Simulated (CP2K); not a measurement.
# As4 (arsenic tetramer): PM6

Aim: the vertical singlet–triplet gap of As4 (arsenic tetramer) at PM6, from 2 runs. 

The calculation is run with CP2K 2026.2.

7 further runs of the same task are left out: 4 that didn't finish, 3 set aside as unsound or not needed.

**1. Starting point**

As4 has 4 atoms, charge 0, and is taken as a singlet. As SMILES, `[As]12[As]3[As]1[As]23`. The coordinates come from a PBE0-D4/def2-TZVP relaxation.

Bond lengths: As1–As2 2.424 Å, As1–As3 2.424 Å, As2–As3 2.424 Å, As1–As4 2.424 Å, As2–As4 2.424 Å, As3–As4 2.424 Å. Some angles: As1–As2–As3 60.0°, As1–As2–As4 60.0°, As3–As2–As4 60.0°, As2–As1–As3 60.0°, As2–As1–As4 60.0°, As3–As1–As4 60.0°, As1–As3–As2 60.0°, As1–As3–As4 60.0°, As2–As3–As4 60.0°, As1–As4–As2 60.0°.

**2. The energy at PM6**

File calc.inp:

```
&GLOBAL
 PROJECT_NAME calc
 RUN_TYPE ENERGY
 PRINT_LEVEL MEDIUM
&END GLOBAL
&FORCE_EVAL
 METHOD QUICKSTEP
 &DFT
  &QS
   METHOD PM6
   EPS_DEFAULT 1.0E-10
   &SE
    &COULOMB
     CUTOFF [angstrom] 50
     RC_RANGE [angstrom] 0
    &END COULOMB
    &EXCHANGE
     CUTOFF [angstrom] 50
     RC_RANGE [angstrom] 0
    &END EXCHANGE
   &END SE
  &END QS
  &POISSON
   PERIODIC NONE
   POISSON_SOLVER ANALYTIC
  &END POISSON
  &SCF
   SCF_GUESS ATOMIC
   EPS_SCF 1.0E-06
   MAX_SCF 50
   &OT
    MINIMIZER DIIS
    PRECONDITIONER FULL_ALL
   &END OT
   &OUTER_SCF
    EPS_SCF 1.0E-06
    MAX_SCF 5
   &END OUTER_SCF
  &END SCF
  &PRINT
   &MOMENTS
    PERIODIC F
    REFERENCE COM
    MAX_MOMENT 1
   &END MOMENTS
   &MO_CUBES
    NLUMO 3
    NHOMO -1
    WRITE_CUBE F
   &END MO_CUBES
   &HIRSHFELD OFF
   &END HIRSHFELD
  &END PRINT
 &END DFT
 &SUBSYS
  &CELL
   ABC 18.3 18.3 18
   PERIODIC NONE
  &END CELL
  &COORD
   UNIT bohr
   As     0.7714429    -1.9607987     1.8522151
   As    -0.4629451     2.4211549     1.3395135
   As    -2.3493642    -0.8138672    -1.2994891
   As     2.0408475     0.3535111    -1.8922206
  &END COORD
  &TOPOLOGY
   &CENTER_COORDINATES
   &END CENTER_COORDINATES
  &END TOPOLOGY
 &END SUBSYS
&END FORCE_EVAL
```

Command:

```console
OMP_NUM_THREADS=1 cp2k.psmp -i calc.inp -o calc.out
```

The program printed:

```text
CP2K| version string:                                       CP2K version 2026.2
[...]
 GLOBAL| Method name                                                        CP2K
[...]
 GLOBAL| Run type                                                         ENERGY
[...]
                             - Atoms:                                          4
[...]
                             - Spherical basis functions:                     36
[...]
 Number of electrons:                                                         20
[...]
     1 OT DIIS     0.15E+00    0.0     0.17271449       -16.4404822001 -1.64E+01
[...]
     9 OT DIIS     0.15E+00    0.0     0.00000080       -18.4459119989 -2.25E-10
  *** SCF run converged in     9 steps ***
  Core-core repulsion energy [eV]:                            684.09811984237615
  Core Hamiltonian energy [eV]:                              -812.23658540501549
  Two-electron integral energy [eV]:                         -747.60065284553230
  Electronic energy [eV]:                                   -1186.03691182778175
  Total energy [eV]:                                         -501.93879198540543
  Atomic reference energy [eV]:                               504.25530595241980
  Heat of formation [kcal/mol]:                                53.42008537206024
[...]
 SE_DIPOLE| Moment [Debye]          0.00000109       0.00000847      -0.00000150
 SE_DIPOLE| Derivative [a.u.]       0.00000000       0.00000000       0.00000000
 *** WARNING in qs_scf_post_se.F:140 :: Printing of MO cube files not ***
 *** implemented for Semi-Empirical method.                           ***
 ENERGY| Total FORCE_EVAL ( QS ) energy [hartree]            -18.445911998866187
[...]
```

It took 0.54 s on 1 thread of Arm Neoverse V2, shared host.

**3. The triplet, same level**

File run.inp:

```
&GLOBAL
 PROJECT_NAME run
 RUN_TYPE ENERGY
 PRINT_LEVEL MEDIUM
&END

&FORCE_EVAL
 METHOD Quickstep
 &DFT
  MULTIPLICITY 3
  UNRESTRICTED_KOHN_SHAM T
  &QS
   METHOD PM6
   EPS_DEFAULT 1.0E-10
   &SE
    &COULOMB
     CUTOFF [angstrom] 50
     RC_RANGE [angstrom] 0
    &END
    &EXCHANGE
     CUTOFF [angstrom] 50
     RC_RANGE [angstrom] 0
    &END
   &END
  &END
  &POISSON
   PERIODIC NONE
   POISSON_SOLVER ANALYTIC
  &END
  &SCF
   SCF_GUESS ATOMIC
   EPS_SCF 1.0E-06
   MAX_SCF 50
   &OT
    MINIMIZER DIIS
    PRECONDITIONER FULL_ALL
   &END
   &OUTER_SCF
    EPS_SCF 1.0E-06
    MAX_SCF 5
   &END
  &END
  &PRINT
   &MOMENTS
    PERIODIC F
    REFERENCE COM
    MAX_MOMENT 1
   &END
   &MO_CUBES
    NLUMO 3
    NHOMO -1
    WRITE_CUBE F
   &END
   &HIRSHFELD OFF
   &END
  &END
 &END
 &SUBSYS
  &CELL
   ABC 18.3 18.3 18
   PERIODIC NONE
  &END
  &COORD
   UNIT bohr
   As     0.7714429    -1.9607987     1.8522151
   As    -0.4629451     2.4211549     1.3395135
   As    -2.3493642    -0.8138672    -1.2994891
   As     2.0408475     0.3535111    -1.8922206
  &END
  &TOPOLOGY
   &CENTER_COORDINATES
   &END
  &END
 &END
&END
```

Command:

```console
OMP_NUM_THREADS=1 cp2k.psmp -i run.inp -o run.out
```

The program printed:

```text
CP2K| version string:                                       CP2K version 2026.2
[...]
 GLOBAL| Method name                                                        CP2K
[...]
 GLOBAL| Run type                                                         ENERGY
[...]
                             - Atoms:                                          4
[...]
                             - Spherical basis functions:                     36
[...]
 Number of electrons:                                                         11
[...]
     1 OT DIIS     0.15E+00    0.0     0.08983747       -16.3254094084 -1.63E+01
[...]
    42 OT DIIS     0.15E+00    0.0     0.00000089       -18.3429543962 -3.50E-09
  *** SCF run converged in    42 steps ***
  Core-core repulsion energy [eV]:                            684.09811984237615
  Core Hamiltonian energy [eV]:                              -807.23177235352534
  Two-electron integral energy [eV]:                         -752.00704125483742
  Electronic energy [eV]:                                   -1183.23529298094400
  Total energy [eV]:                                         -499.13717313856779
  Atomic reference energy [eV]:                               504.25530595241980
  Heat of formation [kcal/mol]:                               118.02695591510017
[...]
 SE_DIPOLE| Moment [Debye]          0.42448975      -0.24254744      -0.00609078
 SE_DIPOLE| Derivative [a.u.]       0.00000000       0.00000000       0.00000000
 *** WARNING in qs_scf_post_se.F:140 :: Printing of MO cube files not ***
 *** implemented for Semi-Empirical method.                           ***
 ENERGY| Total FORCE_EVAL ( QS ) energy [hartree]            -18.342954396209656
[...]
```

It took 1.9 s on 1 thread of Arm Neoverse V2, shared host.

**4. Results**

Level: PM6.

```
                                        quantity           value
                           singlet: total energy    -18.44591 Eh
                          singlet: dipole moment          0.00 D
                      singlet: heat of formation   53.4 kcal/mol
                           triplet: total energy    -18.34295 Eh
                          triplet: dipole moment          0.49 D
                      triplet: heat of formation  118.0 kcal/mol
vertical energy of the triplet above the singlet        2.802 eV
```

At this shape the triplet lies 2.80 eV (65 kcal/mol) above the singlet.
